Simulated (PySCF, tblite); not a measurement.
# C8H12: changes of charge, electronic excitations, EPR parameters, part 2 of 4

tblite 0.8.0 and PySCF 2.14.0. Atoms count from 0. Earlier steps stand in the parts before.

### 8 Vibrational analysis with GFN2-xTB

What the job is given:

```
{"job": {"kind": "ir", "xc": "GFN2-xTB", "basis": "xTB"}, "charge": 1, "multiplicity": 2}
C      2.970386    -1.246461    -1.208993
C      2.219074    -0.472258    -0.648070
C      1.390649     0.416874     0.001408
C      0.025547     0.221231     0.180319
C     -0.729222     1.177567     1.008246
C     -1.099384     2.363710     0.081915
C     -0.671331    -0.919690    -0.434779
C     -0.590237    -2.093451     0.575524
H      3.628619    -1.903150    -1.706670
H      1.866657     1.302066     0.409598
H     -1.645743     0.733355     1.394554
H     -0.130109     1.567143     1.832976
H     -0.215198     2.845423    -0.327145
H     -1.729057     2.028686    -0.737556
H     -1.644520     3.092601     0.677074
H     -0.201861    -1.231133    -1.368080
H     -1.724539    -0.691839    -0.602366
H      0.441920    -2.388166     0.743053
H     -1.042757    -1.825618     1.526061
H     -1.133226    -2.934774     0.153138
```

Output:

```text
mode    cm-1     km/mol
  1      57.6      0.12
  2      74.7      0.16
  3      90.1      1.01
  4     129.2      0.64
  5     176.5      8.88
  6     188.7      1.16
  7     204.0      0.52
  8     215.1      7.37
  9     335.4      0.49
 10     370.8     10.79
 11     384.1      0.85
 12     502.6      3.98
 13     584.4     15.62
 14     641.6     24.74
 15     667.7     34.53
 16     786.4      4.13
 17     820.3      3.86
 18     839.4      1.77
 19     856.5     22.82
 20     965.7    102.49
 21     988.5     66.82
 22     993.7     19.39
 23     996.9    108.03
 24    1036.0      9.52
 25    1053.0      2.85
 26    1108.4      5.07
 27    1157.0      6.22
 28    1161.8     24.34
 29    1224.4     13.29
 30    1236.5     11.58
 31    1243.1      9.34
 32    1308.2     17.55
 33    1378.8      4.10
 34    1383.4     10.55
 35    1429.5     33.56
 36    1442.3     16.63
 37    1449.3     10.10
 38    1456.4      5.65
 39    1471.1      2.39
 40    1474.9     13.18
 41    1479.5      4.09
 42    2144.2    202.66
 43    2987.1      0.71
 44    2998.4      0.04
 45    3008.2      2.23
 46    3017.4      1.39
 47    3032.4      4.07
 48    3034.9     31.50
 49    3043.8     16.47
 50    3052.3     10.52
 51    3058.6      7.94
 52    3058.8      6.65
 53    3060.8      7.65
 54    3333.2    126.11
ZPE 443.776  H(298)-E 473.865  G(298)-E 350.716 kJ/mol  S 413.04 J/(mol K)
```

Which atoms move in the most intense modes:

| cm⁻¹ | km/mol | atoms |
| --- | --- | --- |
| 668 | 34.5 | H8 74 %, C0 12 % |
| 966 | 102.5 | H14 34 %, C5 12 %, H19 11 % |
| 988 | 66.8 | C4 22 %, C5 19 %, H19 12 %, H13 10 % |
| 997 | 108.0 | C4 16 %, H19 16 %, C6 11 %, C5 11 % |
| 1430 | 33.6 | H14 39 %, H13 25 % |
| 2144 | 202.7 | C1 61 %, C0 29 % |
| 3035 | 31.5 | H14 91 % |
| 3333 | 126.1 | H8 87 %, C0 12 % |

### 9 Relaxing the molecule at PBE0-D3(BJ)/ma-def2-SVP

This step treats C₈H₁₂+ (doublet), labelled `[CH]=[C+]C=C(CC)CC` (the label fixes atoms and charge, not where charge and spin sit).

The job, as its differences from that of step 8:

```diff
@@ -1,2 +1,2 @@
-{"job": {"kind": "ir", "xc": "GFN2-xTB", "basis": "xTB"}, "charge": 1, "multiplicity": 2}
+{"job": {"xc": "PBE0", "basis": "ma-def2-SVP", "d3": "d3bj", "grid": 1, "kind": "geom"}, "charge": 1, "multiplicity": 2}
 C      2.970386    -1.246461    -1.208993
```

Output:

```text
step   0  E = -311.10265106  max force = 0.021190
step   1  E = -311.10575500  max force = 0.007926
step   2  E = -311.10601311  max force = 0.001683
step   3  E = -311.10608791  max force = 0.000723
step   4  E = -311.10612819  max force = 0.000453
step   5  E = -311.10612930  max force = 0.000177
optimisation converged
```

It took 3 min on 1 thread of Arm Neoverse V1, shared host; peak memory 1.1 GiB.

Relaxation path:

| step | energy from step 0 (eV) | largest force component (eV/Å) |
| --- | --- | --- |
| 0 | 0.0000 | 1.0896 |
| 1 | -0.0845 | 0.4076 |
| 2 | -0.0915 | 0.0865 |
| 3 | -0.0935 | 0.0372 |
| 4 | -0.0946 | 0.0233 |
| 5 | -0.0946 | 0.0091 |

Distances of close pairs at the start and the end, largest changes first:

| bond | before (Å) | after (Å) | change (Å) |
| --- | --- | --- | --- |
| C0–H8 | 1.055 | 1.081 | +0.026 |
| C2–C3 | 1.391 | 1.416 | +0.025 |
| C0–C1 | 1.216 | 1.231 | +0.015 |
| C5–H13 | 1.086 | 1.099 | +0.013 |
| C2–H9 | 1.085 | 1.097 | +0.013 |
| C7–H18 | 1.086 | 1.099 | +0.012 |
| C7–H17 | 1.086 | 1.099 | +0.012 |
| C5–H12 | 1.087 | 1.099 | +0.012 |

The next job starts from the end point, and lists it.

| at the end point | value |
| --- | --- |
| point group (found at 0.08 Å tolerance) | C1 |
| rotational constants (GHz, main isotopes) | 2.601, 1.402, 1.017 |
| ⟨S²⟩ | 0.767 |

### 10 Single point (C8H12): wB97X-D3(BJ)/ma-def2-TZVP

Geometry: PBE0-D3(BJ)/ma-def2-SVP, that of another charge or spin state.

What the job is given:

```
{"job": {"kind": "sp", "xc": "wB97X", "basis": "ma-def2-TZVP", "d3": "d3bj", "grid": 2}, "charge": 0, "multiplicity": 1}
C      3.000572    -1.197860    -1.377550
C      2.264299    -0.463866    -0.717839
C      1.477084     0.380449     0.031987
C      0.082185     0.204479     0.200903
C     -0.664730     1.206401     0.982464
C     -1.114998     2.349241     0.037336
C     -0.629455    -0.948242    -0.377842
C     -0.726267    -2.075247     0.679643
H      3.650054    -1.840312    -1.955397
H      1.968758     1.229188     0.523865
H     -1.555352     0.745440     1.434390
H     -0.036072     1.630682     1.780514
H     -0.257487     2.872732    -0.408114
H     -1.757320     1.973016    -0.771050
H     -1.691708     3.074880     0.627615
H     -0.114549    -1.330901    -1.270402
H     -1.649700    -0.640006    -0.656325
H      0.268672    -2.449390     0.957481
H     -1.243422    -1.738381     1.588647
H     -1.300477    -2.906169     0.247380
```

Output:

```text
coarse grid: 16128 points
cycle   1  E = -312.2590937239  dE =  1.121e+00  |g| = 3.131e-01  |ddm| = 4.084e+00
cycle   2  E = -312.2845644347  dE = -2.547e-02  |g| = 1.604e-01  |ddm| = 1.663e+00
cycle   3  E = -312.2903210732  dE = -5.757e-03  |g| = 6.707e-02  |ddm| = 3.583e-01
cycle   4  E = -312.2914262897  dE = -1.105e-03  |g| = 2.446e-02  |ddm| = 1.413e-01
cycle   5  E = -312.2915829063  dE = -1.566e-04  |g| = 4.126e-03  |ddm| = 6.305e-02
cycle   6  E = -312.2915899291  dE = -7.023e-06  |g| = 1.743e-03  |ddm| = 1.854e-02
final grid: 154128 points
cycle   7  E = -312.2665917408  dE = -6.828e-05  |g| = 3.582e-03  |ddm| = 2.780e-01
cycle   8  E = -312.2665929637  dE = -1.223e-06  |g| = 2.953e-03  |ddm| = 2.830e-02
cycle   9  E = -312.2665949128  dE = -1.949e-06  |g| = 7.706e-04  |ddm| = 4.950e-03
cycle  10  E = -312.2665950401  dE = -1.273e-07  |g| = 3.253e-04  |ddm| = 2.993e-03
cycle  11  E = -312.2665950683  dE = -2.820e-08  |g| = 5.402e-05  |ddm| = 9.686e-04
cycle  12  E = -312.2665950695  dE = -1.128e-09  |g| = 2.805e-05  |ddm| = 2.911e-04
converged SCF energy = -312.2665950695
```

Wall time 37 s (1 thread of Arm Neoverse V1, shared host); peak memory 1.6 GiB.

### 11 Single point (C8H12+ (doublet), [CH]=[C+]C=C(CC)CC): wB97X-D3(BJ)/ma-def2-TZVP

Geometry: PBE0-D3(BJ)/ma-def2-SVP.

The job, as its differences from that of step 10:

```diff
@@ -1,2 +1,2 @@
-{"job": {"kind": "sp", "xc": "wB97X", "basis": "ma-def2-TZVP", "d3": "d3bj", "grid": 2}, "charge": 0, "multiplicity": 1}
+{"job": {"kind": "sp", "xc": "wB97X", "basis": "ma-def2-TZVP", "d3": "d3bj", "grid": 2}, "charge": 1, "multiplicity": 2}
 C      3.000572    -1.197860    -1.377550
```

Output:

```text
final grid: 154128 points
cycle   1  E = -311.9587659292  dE = -2.695e-02  |g| = 1.548e-01  |ddm| = 1.255e+00
cycle   2  E = -311.9625471544  dE = -3.781e-03  |g| = 1.365e-01  |ddm| = 7.233e-01
cycle   3  E = -311.9718161847  dE = -9.269e-03  |g| = 2.870e-02  |ddm| = 2.585e-01
cycle   4  E = -311.9723254124  dE = -5.092e-04  |g| = 8.642e-03  |ddm| = 5.508e-02
cycle   5  E = -311.9724881177  dE = -1.627e-04  |g| = 5.799e-03  |ddm| = 4.042e-02
cycle   6  E = -311.9725521477  dE = -6.403e-05  |g| = 2.103e-03  |ddm| = 2.300e-02
cycle   7  E = -311.9725705848  dE = -1.844e-05  |g| = 1.053e-03  |ddm| = 1.590e-02
cycle   8  E = -311.9725752985  dE = -4.714e-06  |g| = 6.125e-04  |ddm| = 6.341e-03
cycle   9  E = -311.9725768792  dE = -1.581e-06  |g| = 2.657e-04  |ddm| = 3.497e-03
cycle  10  E = -311.9725771755  dE = -2.963e-07  |g| = 1.149e-04  |ddm| = 2.235e-03
cycle  11  E = -311.9725772202  dE = -4.473e-08  |g| = 5.041e-05  |ddm| = 7.911e-04
cycle  12  E = -311.9725772283  dE = -8.023e-09  |g| = 2.484e-05  |ddm| = 3.795e-04
converged SCF energy = -311.9725772283
```

It took 85 s on 1 thread of Arm Neoverse V1, shared host; peak memory 1.8 GiB.

### 12 Single point (C₈H₁₂): wB97X-D3(BJ)/ma-def2-TZVP in acetonitrile

Geometry: PBE0-D3(BJ)/ma-def2-SVP.

What the job is given:

```
{"job": {"kind": "sp", "xc": "wB97X", "basis": "ma-def2-TZVP", "d3": "d3bj", "grid": 2, "solvent": "acetonitrile"}, "charge": 0, "multiplicity": 1}
C      3.101376    -1.290459    -1.264460
C      2.377938    -0.536735    -0.641358
C      1.556370     0.358803     0.095524
C      0.212910     0.257244     0.201825
C     -0.571229     1.268071     0.990088
C     -1.332042     2.256044     0.105767
C     -0.555097    -0.867482    -0.433611
C     -0.779972    -2.029830     0.534421
H      3.738783    -1.957639    -1.814163
H      2.072014     1.179601     0.607573
H     -1.288911     0.737457     1.640196
H      0.106229     1.821435     1.659260
H     -0.636849     2.848221    -0.508116
H     -2.025424     1.742672    -0.577790
H     -1.925832     2.952991     0.716550
H     -0.014102    -1.231597    -1.320117
H     -1.529793    -0.490783    -0.785397
H      0.180375    -2.469656     0.841827
H     -1.308416    -1.705826     1.444392
H     -1.382364    -2.821772     0.063868
```

Output:

```text
final grid: 154128 points
cycle   1  E = -312.2839392984  dE = -6.589e-04  |g| = 1.567e-02  |ddm| = 6.299e-01
cycle   2  E = -312.2840077331  dE = -6.843e-05  |g| = 1.156e-02  |ddm| = 1.573e-01
cycle   3  E = -312.2840425772  dE = -3.484e-05  |g| = 3.773e-03  |ddm| = 3.314e-02
cycle   4  E = -312.2840486586  dE = -6.081e-06  |g| = 1.508e-03  |ddm| = 3.117e-02
cycle   5  E = -312.2840499507  dE = -1.292e-06  |g| = 4.060e-04  |ddm| = 1.619e-02
cycle   6  E = -312.2840500616  dE = -1.109e-07  |g| = 2.672e-04  |ddm| = 2.339e-03
cycle   7  E = -312.2840501048  dE = -4.321e-08  |g| = 5.657e-05  |ddm| = 1.673e-03
cycle   8  E = -312.2840501085  dE = -3.728e-09  |g| = 2.439e-05  |ddm| = 3.945e-04
converged SCF energy = -312.2840501085
```

Run time: 36 s. Hardware: 1 thread of Arm Neoverse V1, shared host; peak memory 1.8 GiB.

### 13 Single point (C₈H₁₂+ (doublet), [CH]=[C+]C=C(CC)CC): wB97X-D3(BJ)/ma-def2-TZVP in acetonitrile

Geometry: PBE0-D3(BJ)/ma-def2-SVP.

What the job is given:

```
{"job": {"kind": "sp", "xc": "wB97X", "basis": "ma-def2-TZVP", "d3": "d3bj", "grid": 2, "solvent": "acetonitrile"}, "charge": 1, "multiplicity": 2}
C      3.000572    -1.197860    -1.377550
C      2.264299    -0.463866    -0.717839
C      1.477084     0.380449     0.031987
C      0.082185     0.204479     0.200903
C     -0.664730     1.206401     0.982464
C     -1.114998     2.349241     0.037336
C     -0.629455    -0.948242    -0.377842
C     -0.726267    -2.075247     0.679643
H      3.650054    -1.840312    -1.955397
H      1.968758     1.229188     0.523865
H     -1.555352     0.745440     1.434390
H     -0.036072     1.630682     1.780514
H     -0.257487     2.872732    -0.408114
H     -1.757320     1.973016    -0.771050
H     -1.691708     3.074880     0.627615
H     -0.114549    -1.330901    -1.270402
H     -1.649700    -0.640006    -0.656325
H      0.268672    -2.449390     0.957481
H     -1.243422    -1.738381     1.588647
H     -1.300477    -2.906169     0.247380
```

Output:

```text
final grid: 154128 points
cycle   1  E = -312.0519828456  dE = -9.007e-04  |g| = 1.471e-02  |ddm| = 7.344e-01
cycle   2  E = -312.0520683222  dE = -8.548e-05  |g| = 1.216e-02  |ddm| = 1.486e-01
cycle   3  E = -312.0521500949  dE = -8.177e-05  |g| = 2.512e-03  |ddm| = 2.938e-02
cycle   4  E = -312.0521595378  dE = -9.443e-06  |g| = 1.460e-03  |ddm| = 2.666e-02
cycle   5  E = -312.0521625827  dE = -3.045e-06  |g| = 6.384e-04  |ddm| = 7.455e-03
cycle   6  E = -312.0521642754  dE = -1.693e-06  |g| = 3.736e-04  |ddm| = 3.101e-03
cycle   7  E = -312.0521651315  dE = -8.561e-07  |g| = 1.812e-04  |ddm| = 3.180e-03
cycle   8  E = -312.0521652660  dE = -1.344e-07  |g| = 7.338e-05  |ddm| = 1.155e-03
cycle   9  E = -312.0521652925  dE = -2.655e-08  |g| = 3.523e-05  |ddm| = 6.687e-04
cycle  10  E = -312.0521652979  dE = -5.384e-09  |g| = 1.617e-05  |ddm| = 2.113e-04
converged SCF energy = -312.0521652979
```

Run time: 65 s. Hardware: 1 thread of Arm Neoverse V1, shared host; peak memory 1.9 GiB.

### 14 Single point (C8H12− (doublet)): wB97X-D3(BJ)/ma-def2-TZVP

Geometry: PBE0-D3(BJ)/ma-def2-SVP, that of another charge or spin state.

What the job is given:

```
{"job": {"kind": "sp", "xc": "wB97X", "basis": "ma-def2-TZVP", "d3": "d3bj", "grid": 2}, "charge": -1, "multiplicity": 2}
C      3.101376    -1.290459    -1.264460
C      2.377938    -0.536735    -0.641358
C      1.556370     0.358803     0.095524
C      0.212910     0.257244     0.201825
C     -0.571229     1.268071     0.990088
C     -1.332042     2.256044     0.105767
C     -0.555097    -0.867482    -0.433611
C     -0.779972    -2.029830     0.534421
H      3.738783    -1.957639    -1.814163
H      2.072014     1.179601     0.607573
H     -1.288911     0.737457     1.640196
H      0.106229     1.821435     1.659260
H     -0.636849     2.848221    -0.508116
H     -2.025424     1.742672    -0.577790
H     -1.925832     2.952991     0.716550
H     -0.014102    -1.231597    -1.320117
H     -1.529793    -0.490783    -0.785397
H      0.180375    -2.469656     0.841827
H     -1.308416    -1.705826     1.444392
H     -1.382364    -2.821772     0.063868
```

Output:

```text
final grid: 154128 points
cycle   1  E = -312.2441607993  dE = -8.509e-04  |g| = 2.331e-02  |ddm| = 3.223e+02
cycle   2  E = -312.2442556958  dE = -9.490e-05  |g| = 2.620e-02  |ddm| = 1.858e+02
cycle   3  E = -312.2446541751  dE = -3.985e-04  |g| = 4.520e-03  |ddm| = 7.494e+01
cycle   4  E = -312.2447310125  dE = -7.684e-05  |g| = 2.978e-03  |ddm| = 8.787e+01
cycle   5  E = -312.2448549065  dE = -1.239e-04  |g| = 2.770e-03  |ddm| = 1.487e+02
cycle   6  E = -312.2450838552  dE = -2.289e-04  |g| = 2.365e-03  |ddm| = 2.893e+02
cycle   7  E = -312.2453777885  dE = -2.939e-04  |g| = 1.465e-03  |ddm| = 4.668e+02
cycle   8  E = -312.2454461099  dE = -6.832e-05  |g| = 1.280e-03  |ddm| = 1.454e+02
cycle   9  E = -312.2455214267  dE = -7.532e-05  |g| = 9.888e-04  |ddm| = 2.484e+02
cycle  10  E = -312.2455325098  dE = -1.108e-05  |g| = 9.384e-04  |ddm| = 2.512e+01
cycle  11  E = -312.2455478898  dE = -1.538e-05  |g| = 6.224e-04  |ddm| = 6.432e+01
cycle  12  E = -312.2455588235  dE = -1.093e-05  |g| = 6.032e-04  |ddm| = 4.261e+01
cycle  13  E = -312.2455705484  dE = -1.172e-05  |g| = 4.471e-04  |ddm| = 3.436e+01
cycle  14  E = -312.2455743049  dE = -3.756e-06  |g| = 2.448e-04  |ddm| = 4.348e+01
cycle  15  E = -312.2455750201  dE = -7.153e-07  |g| = 1.615e-04  |ddm| = 1.649e+01
cycle  16  E = -312.2455753798  dE = -3.596e-07  |g| = 1.267e-04  |ddm| = 8.970e+00
cycle  17  E = -312.2455756661  dE = -2.863e-07  |g| = 8.626e-05  |ddm| = 1.011e+01
cycle  18  E = -312.2455759056  dE = -2.395e-07  |g| = 6.645e-05  |ddm| = 1.286e+01
cycle  19  E = -312.2455760070  dE = -1.014e-07  |g| = 5.302e-05  |ddm| = 5.556e+00
cycle  20  E = -312.2455760740  dE = -6.696e-08  |g| = 4.455e-05  |ddm| = 6.008e+00
cycle  21  E = -312.2455761624  dE = -8.842e-08  |g| = 3.352e-05  |ddm| = 9.238e+00
cycle  22  E = -312.2455762199  dE = -5.748e-08  |g| = 2.620e-05  |ddm| = 7.796e+00
cycle  23  E = -312.2455762499  dE = -3.008e-08  |g| = 1.394e-05  |ddm| = 6.650e+00
cycle  24  E = -312.2455762568  dE = -6.842e-09  |g| = 7.752e-06  |ddm| = 2.786e+00
converged SCF energy = -312.2455762568
```

Run time: 2.2 min. Hardware: 1 thread of Arm Neoverse V1, shared host; peak memory 1.8 GiB.

### 15 Relaxing the molecule with GFN2-xTB

This step treats C₈H₁₂− (doublet), labelled `[CH]=[C-]C=C(CC)CC` (the label fixes atoms and charge, not where charge and spin sit).

What the job is given:

```
{"job": {"kind": "relax", "xc": "GFN2-xTB", "basis": "xTB"}, "charge": -1, "multiplicity": 2}
C      3.117600    -1.296600    -1.269700
C      2.367200    -0.528100    -0.664400
C      1.573800     0.351200     0.098700
C      0.210400     0.271900     0.181200
C     -0.574500     1.264200     1.001400
C     -1.343000     2.254300     0.097000
C     -0.554700    -0.861700    -0.444600
C     -0.768500    -2.020800     0.539400
H      3.747800    -1.964500    -1.815400
H      2.062700     1.176900     0.612900
H     -1.295800     0.733500     1.633300
H      0.097800     1.814700     1.659100
H     -0.648000     2.850600    -0.491500
H     -2.018000     1.740800    -0.586700
H     -1.933300     2.969900     0.717100
H     -0.020500    -1.229700    -1.299100
H     -1.528600    -0.484600    -0.782400
H      0.176900    -2.481100     0.838300
H     -1.310500    -1.700000     1.452800
H     -1.373100    -2.818900     0.072700
```

Output:

```text
step      E/eV     max force
  0    -633.18904    3.249
  1    -633.27835    2.179
  2    -633.30622    1.962
  3    -633.32899    0.749
  4    -633.33917    0.261
  5    -633.34705    0.245
  6    -633.35289    0.276
  7    -633.35514    0.125
  8    -633.35639    0.049
  9    -633.35707    0.091
 10    -633.35761    0.080
 11    -633.35806    0.061
 12    -633.35861    0.071
 13    -633.35947    0.129
 14    -633.36161    0.249
 15    -633.36432    0.751
 16    -633.37203    0.430
 17    -633.38460    0.422
 18    -633.33708    0.926
 19    -633.35655    1.315
 20    -633.35272    0.342
 21    -633.35690    0.113
 22    -633.35577    0.227
 23    -633.35688    0.102
 24    -633.35749    0.047
 25    -633.35764    0.041
 26    -633.35820    0.045
 27    -633.35865    0.049
 28    -633.35912    0.047
 29    -633.35941    0.037
 30    -633.35962    0.035
 31    -633.35982    0.031
 32    -633.36002    0.031
 33    -633.36021    0.031
 34    -633.36040    0.044
 35    -633.36059    0.040
 36    -633.36074    0.029
 37    -633.36086    0.028
 38    -633.36097    0.024
 39    -633.36109    0.023
 40    -633.36121    0.026
 41    -633.36136    0.031
 42    -633.36152    0.030
 43    -633.36165    0.025
 44    -633.36175    0.022
 45    -633.36185    0.024
 46    -633.36198    0.027
 47    -633.36217    0.041
 48    -633.36237    0.037
 49    -633.36252    0.027
 50    -633.36262    0.025
 51    -633.36271    0.020
 52    -633.36281    0.023
 53    -633.36289    0.019
 54    -633.36295    0.016
 55    -633.36301    0.017
 56    -633.36308    0.019
 57    -633.36313    0.015
 58    -633.36317    0.013
 59    -633.36320    0.014
 60    -633.36322    0.011
 61    -633.36324    0.013
 62    -633.36326    0.012
 63    -633.36327    0.012
 64    -633.36329    0.011
 65    -633.36331    0.011
 66    -633.36333    0.012
 67    -633.36334    0.012
 68    -633.36336    0.012
 69    -633.36339    0.015
 70    -633.36343    0.015
 71    -633.36347    0.016
 72    -633.36351    0.017
 73    -633.36355    0.016
 74    -633.36361    0.019
 75    -633.36368    0.020
 76    -633.36374    0.017
 77    -633.36381    0.018
 78    -633.36387    0.019
 79    -633.36395    0.022
 80    -633.36404    0.021
 81    -633.36412    0.020
 82    -633.36419    0.018
 83    -633.36424    0.017
 84    -633.36428    0.016
 85    -633.36433    0.015
 86    -633.36436    0.015
 87    -633.36439    0.012
 88    -633.36441    0.009
 89    -633.38141    1.229
 90    -633.39117    1.572
 91    -633.40561    0.517
 92    -633.41199    0.411
 93    -633.42244    0.455
 94    -633.44674    1.274
 95    -633.45703    0.736
 96    -633.46369    0.171
 97    -633.46474    0.262
 98    -633.46611    0.219
 99    -633.46834    0.113
100    -633.46953    0.101
101    -633.47050    0.077
102    -633.47088    0.076
103    -633.47116    0.060
104    -633.47149    0.049
105    -633.47183    0.055
106    -633.47206    0.038
107    -633.47216    0.020
108    -633.47221    0.015
109    -633.47224    0.016
110    -633.47228    0.016
111    -633.47232    0.016
112    -633.47236    0.018
113    -633.47240    0.015
114    -633.47242    0.010
```

Step by step: (not every step is listed) (the energy doesn't fall at every step)

| step | energy from step 0 (eV) | largest force (eV/Å) |
| --- | --- | --- |
| 0 | 0.0000 | 3.2487 |
| 1 | -0.0893 | 2.1792 |
| 2 | -0.1172 | 1.9623 |
| 3 | -0.1399 | 0.7486 |
| 4 | -0.1501 | 0.2613 |
| 5 | -0.1580 | 0.2450 |
| 6 | -0.1639 | 0.2759 |
| 7 | -0.1661 | 0.1253 |
| 8 | -0.1674 | 0.0494 |
| 18 | -0.1480 | 0.9258 |
| 28 | -0.1701 | 0.0466 |
| 38 | -0.1719 | 0.0239 |
| 48 | -0.1733 | 0.0372 |
| 58 | -0.1741 | 0.0134 |
| 68 | -0.1743 | 0.0121 |
| 78 | -0.1748 | 0.0188 |
| 88 | -0.1754 | 0.0087 |
| 98 | -0.2771 | 0.2191 |
| 108 | -0.2832 | 0.0147 |
| 109 | -0.2832 | 0.0159 |
| 110 | -0.2832 | 0.0157 |
| 111 | -0.2833 | 0.0156 |
| 112 | -0.2833 | 0.0181 |
| 113 | -0.2834 | 0.0154 |
| 114 | -0.2834 | 0.0104 |

Close pairs (by a distance rule), those that changed most:

| bond | before (Å) | after (Å) | change (Å) |
| --- | --- | --- | --- |
| C1–C2 | 1.409 | 1.366 | -0.043 |
| C2–C3 | 1.368 | 1.409 | +0.041 |
| C6–H15 | 1.073 | 1.095 | +0.022 |
| C5–H14 | 1.116 | 1.094 | -0.022 |
| C7–H18 | 1.109 | 1.090 | -0.019 |
| C3–C4 | 1.508 | 1.494 | -0.014 |
| C0–C1 | 1.233 | 1.246 | +0.013 |
| C7–H19 | 1.105 | 1.093 | -0.011 |

The next job starts from the end point, and lists it.

(Part 2 of 4 ends here.)
